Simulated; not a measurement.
Crystal: BiS.

```
CELL_PARAMETERS angstrom
4.00294 0.00000 0.00000
0.00000 4.00294 0.00000
0.00000 0.00000 4.00294
ATOMIC_POSITIONS crystal
Bi 0.50000 0.50000 0.50000
S 0.00000 0.00000 0.00000
```

The cell was built by a generator and needn't be a form met in nature.

- Program: an electronic-structure code
- Task: relaxation of cell and atoms
- Functional: HSE06
- Potentials or basis: built-in PAW
- Cutoff: 420 eV (not typed: the program's choice for these potentials)
- k mesh: 4 × 4 × 4
- Occupations: fermi-dirac, width 0.05 eV
- Spin: no spin polarisation

At the start: volume 32.07 Å³/atom.

Task: How do energy, volume and symmetry change on relaxing?

Result: It ends after 7 steps and the volume is 22.19 Å³/atom (-30.8 %); space group Pm-3m (No. 221, to 0.05 Å).

The path:
```
step  energy change (eV)  largest force (eV/Å)  volume (Å³)
   1              0.0000                0.0000        64.14
   2             -0.6892                0.0000        55.21
   3             -1.0882                0.0000        47.15
   4             -1.1209                0.0000        43.54
   5             -1.1247                0.0000        44.44
   6             -1.1247                0.0000        44.38
   7             -1.1226                0.0000        44.38
```

Final structure:
```yaml
crystal:
  lattice:
    - [3.54036, 0.00000, 0.00000]
    - [0.00000, 3.54036, 0.00000]
    - [0.00000, 0.00000, 3.54036]
  atoms:
    - { symbol: Bi, position: [0.50000, 0.50000, 0.50000] }
    - { symbol: S, position: [0.00000, 0.00000, 0.00000] }
```

Caveat: the k mesh is coarse (spacing up to 0.39 Å⁻¹), so the values aren't converged, least of all with exact exchange; the volume moved by over 15 %; the plane-wave basis is chosen anew once the cell has moved, so the energies of steps on either side of that aren't comparable; the PAW data sets come from PBE, with cores solved anew for the run's functional, which leaves a small shift of forces and pressure.

Timing: the HSE06 cell relaxation behind this (2 atoms in its input) took 42 s (wall time) on one NVIDIA H100 GPU, with 2 threads of AMD EPYC 7R13 (Zen 3). The host was shared with other jobs. The program was a development build.
